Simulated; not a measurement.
# The first electron to leave Rg²⁵⁺

Aim: remove one electron from each of the outer sub-shells of Rg²⁵⁺ ([Hg] 5f(5/2: 6, 7/2: 0)) in turn, let the ion relax, and find the cheapest removal. The parent's configuration is the lowest that an earlier search found at this level.

The numbers are computed with a radial shooting solver on a logarithmic mesh, Libxc functionals (Dirac Kohn-Sham, PBE, spin-unpolarised, spherical densities, finite nucleus), except any that are marked as measured or tabulated.

5 further runs of the same task are left out: 5 set aside as unsound or not needed.

## 1. What is computed

```
element            : roentgenium (Z = 111)
charge             : +25
electrons          : 86
configuration      : [Hg] 5f(5/2: 6, 7/2: 0)
nuclear rms radius : 6.0522 fm
```

In the logs a row gives level, spin channel, occupation and eigenvalue; Etot, Ekin, Encl (electron-nucleus), Eh (Hartree) and Exc are energies, all in hartree; err is the last residual, it the number of iterations.

A shell typed twice in an input gives the lower j, then the higher j.

## 2. The parent, Rg²⁵⁺

From an earlier run at this level the parent has E = -45959.318355 hartree and these outer levels (eV):

| level | occupation | energy (eV) |
| --- | --- | --- |
| 5s1/2 | 2 | -1331.9 |
| 5p1/2 | 2 | -1227.1 |
| 5p3/2 | 4 | -1016.0 |
| 5d3/2 | 4 | -859.55 |
| 5d5/2 | 6 | -827.33 |
| 6s1/2 | 2 | -652.19 |
| 5f5/2 | 6 | -637.04 |
| 5f7/2 | 0 | -628.99 |

## 3. Remove 5f5/2: [Hg] 5f(5/2: 5, 7/2: 0)

Input:

```text
Z 111
configuration [Hg] 5f5 5f0
relativity Dirac
functional pbe,pbe
spin unpolarised
j_filling energy
nucleus finite rms 6.0522 fm
c 137.035999084
```

The log of the run:

```text
1s1/2   1   2.0000       -6886.67292564
2s1/2   1   2.0000       -1412.59912649
2p1/2   1   2.0000       -1377.29323167
2p3/2   1   4.0000        -998.82278587
3s1/2   1   2.0000        -395.53234941
3p1/2   1   2.0000        -378.06640679
3p3/2   1   4.0000        -286.73477837
3d3/2   1   4.0000        -259.11290413
3d5/2   1   6.0000        -243.31865114
4s1/2   1   2.0000        -129.57167776
4p1/2   1   2.0000        -121.01570682
4p3/2   1   4.0000         -94.95523134
4d3/2   1   4.0000         -81.57877257
4d5/2   1   6.0000         -77.31009993
4f5/2   1   6.0000         -59.80705468
4f7/2   1   8.0000         -58.54769381
5s1/2   1   2.0000         -50.38703906
5p1/2   1   2.0000         -46.52897744
5p3/2   1   4.0000         -38.71347756
5d3/2   1   4.0000         -32.94578100
5d5/2   1   6.0000         -31.74495468
5f5/2   1   5.0000         -24.71591221
5f7/2   1   0.0000         -24.41209622
6s1/2   1   2.0000         -25.08936437
Etot -45935.25674555998
Ekin 64998.7272492871
Encl -124529.47193798245
Eh 14256.814966760187
Exc -661.3270236248036
err 5.141702450320412e-10
it 15
```

E − E(parent) = 654.75 eV.

## 4. Remove 6s1/2: [Xe] 4f14 5d10 5f(5/2: 6, 7/2: 0) 6s1

Input: that of step 3 with these lines changed.

```diff
@@ -1,3 +1,3 @@
 Z 111
-configuration [Hg] 5f5 5f0
+configuration [Xe] 4f14 5d10 5f6 5f0 6s1
 relativity Dirac
```

The log of the run:

```text
1s1/2   1   2.0000       -6886.46952524
2s1/2   1   2.0000       -1412.31613987
2p1/2   1   2.0000       -1377.02625263
2p3/2   1   4.0000        -998.53118662
3s1/2   1   2.0000        -395.19468337
3p1/2   1   2.0000        -377.73187253
3p3/2   1   4.0000        -286.39749843
3d3/2   1   4.0000        -258.77462015
3d5/2   1   6.0000        -242.97866162
4s1/2   1   2.0000        -129.26443031
4p1/2   1   2.0000        -120.70772498
4p3/2   1   4.0000         -94.65739438
4d3/2   1   4.0000         -81.27849040
4d5/2   1   6.0000         -77.01216724
4f5/2   1   6.0000         -59.49822452
4f7/2   1   8.0000         -58.24037809
5s1/2   1   2.0000         -50.13785717
5p1/2   1   2.0000         -46.28266621
5p3/2   1   4.0000         -38.49851754
5d3/2   1   4.0000         -32.73909876
5d5/2   1   6.0000         -31.54644918
5f5/2   1   6.0000         -24.53055577
5f7/2   1   0.0000         -24.23021723
6s1/2   1   1.0000         -24.97402090
Etot -45934.84822981171
Ekin 64985.99441994098
Encl -124539.46873920962
Eh 14280.548321797933
Exc -661.9222323409972
err 5.269328097193817e-10
it 15
```

E − E(parent) = 665.87 eV.

## 5. Remove 5d5/2: [Xe] 4f14 5d(3/2: 4, 5/2: 5) 5f(5/2: 6, 7/2: 0) 6s2

Input: that of step 4 with these lines changed.

```diff
@@ -1,3 +1,3 @@
 Z 111
-configuration [Xe] 4f14 5d10 5f6 5f0 6s1
+configuration [Xe] 4f14 5d4 5d5 5f6 5f0 6s2
 relativity Dirac
```

The log of the run:

```text
1s1/2   1   2.0000       -6886.85691430
2s1/2   1   2.0000       -1412.76252502
2p1/2   1   2.0000       -1377.46685873
2p3/2   1   4.0000        -998.98104920
3s1/2   1   2.0000        -395.61096314
3p1/2   1   2.0000        -378.15149368
3p3/2   1   4.0000        -286.80834435
3d3/2   1   4.0000        -259.19734503
3d5/2   1   6.0000        -243.39813825
4s1/2   1   2.0000        -129.64131625
4p1/2   1   2.0000        -121.08605211
4p3/2   1   4.0000         -95.02422313
4d3/2   1   4.0000         -81.64886992
4d5/2   1   6.0000         -77.37932760
4f5/2   1   6.0000         -59.86927693
4f7/2   1   8.0000         -58.60987616
5s1/2   1   2.0000         -50.43892420
5p1/2   1   2.0000         -46.58038797
5p3/2   1   4.0000         -38.75680143
5d3/2   1   4.0000         -32.98740939
5d5/2   1   5.0000         -31.78461491
5f5/2   1   6.0000         -24.75092154
5f7/2   1   0.0000         -24.44633499
6s1/2   1   2.0000         -25.11143169
Etot -45928.22537502637
Ekin 64991.86698658828
Encl -124509.50930946998
Eh 14250.510859643739
Exc -661.0939117884041
err 5.213319073483615e-10
it 15
```

E − E(parent) = 846.08 eV.

## 6. Remove 5d3/2: [Xe] 4f14 5d(3/2: 3, 5/2: 6) 5f(5/2: 6, 7/2: 0) 6s2

Input: that of step 5 with these lines changed.

```diff
@@ -1,3 +1,3 @@
 Z 111
-configuration [Xe] 4f14 5d4 5d5 5f6 5f0 6s2
+configuration [Xe] 4f14 5d3 5d6 5f6 5f0 6s2
 relativity Dirac
```

The log of the run:

```text
1s1/2   1   2.0000       -6886.93045628
2s1/2   1   2.0000       -1412.82437524
2p1/2   1   2.0000       -1377.53310189
2p3/2   1   4.0000        -999.04163292
3s1/2   1   2.0000        -395.65778065
3p1/2   1   2.0000        -378.19918806
3p3/2   1   4.0000        -286.85421651
3d3/2   1   4.0000        -259.24382801
3d5/2   1   6.0000        -243.44383325
4s1/2   1   2.0000        -129.68151937
4p1/2   1   2.0000        -121.12651052
4p3/2   1   4.0000         -95.06308514
4d3/2   1   4.0000         -81.68786402
4d5/2   1   6.0000         -77.41775741
4f5/2   1   6.0000         -59.90786319
4f7/2   1   8.0000         -58.64824067
5s1/2   1   2.0000         -50.46595258
5p1/2   1   2.0000         -46.60703798
5p3/2   1   4.0000         -38.77823653
5d3/2   1   3.0000         -33.00762626
5d5/2   1   6.0000         -31.80361317
5f5/2   1   6.0000         -24.76796220
5f7/2   1   0.0000         -24.46289738
6s1/2   1   2.0000         -25.12026508
Etot -45927.0219711655
Ekin 64988.162657742854
Encl -124501.43987648655
Eh 14247.27628817898
Exc -661.0210406007919
err 5.260723379378323e-10
it 15
```

E − E(parent) = 878.83 eV.

## 7. Results

| case | final configuration | Δ-SCF (eV) | −ε of the level emptied (eV) |
| --- | --- | --- | --- |
| remove 5f5/2 | [Hg] 5f(5/2: 5, 7/2: 0) | 654.75 | 637.04 |
| remove 6s1/2 | [Xe] 4f14 5d10 5f(5/2: 6, 7/2: 0) 6s1 | 665.87 | 652.19 |
| remove 5d5/2 | [Xe] 4f14 5d(3/2: 4, 5/2: 5) 5f(5/2: 6, 7/2: 0) 6s2 | 846.08 | 827.33 |
| remove 5d3/2 | [Xe] 4f14 5d(3/2: 3, 5/2: 6) 5f(5/2: 6, 7/2: 0) 6s2 | 878.83 | 859.55 |

Removal from 5f5/2 costs least (654.75 eV), ahead of 6s1/2 (665.87 eV). 5f5/2 is also the highest occupied level of the parent.

Cost: 5 timed runs behind this needed 0.2 to 0.21 s of wall time each (median 0.21 s), on one thread (processor not recorded).
